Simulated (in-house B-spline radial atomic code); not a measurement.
# Hs⁶⁺: ionisation energy by several methods

The task here is to estimate one member of a computed series from the others.

The numbers are computed with in-house B-spline radial atomic code version 1 (non-relativistic, several functionals, spin-polarised; spherical all-electron atom at the radial basis limit), except any that are marked as measured or tabulated.

## The system

```
element       : hassium (Z = 108)
charge        : +6
electrons     : 102
configuration : [Rn] 5f14 6d2
nucleus       : point
```

The outer shells:

[Rn] 5f14 6d2
```
[Rn] core
5f [↑↓][↑↓][↑↓][↑↓][↑↓][↑↓][↑↓]
6d [↑ ][↑ ][  ][  ][  ]
```

Where spins are not typed, each open shell is filled with up spins first.

Set-up of the first run:

The run's settings:

```ini
Z = 108
electrons = 102.0
configuration = [Rn] 5f14 6d2
hamiltonian = nr
method = revtpss,revtpss
spin_polarised = True
```

Steps of the session up to this table: revTPSS, a meta-GGA; LDA (PW92); Hartree-Fock; SCAN, a meta-GGA; RPBE, a GGA.

One of the session's tables, all rows but one given; the rest of the session is left out.

| method | ΔSCF (eV) |
| --- | --- |
| LDA (PW92) | ? |
| RPBE | 79.355 |
| revTPSS | 79.395 |
| SCAN | 79.475 |
| Hartree-Fock | 78.583 |

Q: Estimate the row for LDA (PW92) from the others.

The run gave: ΔSCF (eV): 79.697. In the column «ΔSCF (eV)» it is the highest.

Limits of these values: These runs leave out relativity, which matters at this nuclear charge.

Timing: 5 timed runs behind this needed 0.17 to 0.38 s of wall time each (median 0.35 s), on one thread (processor not recorded).
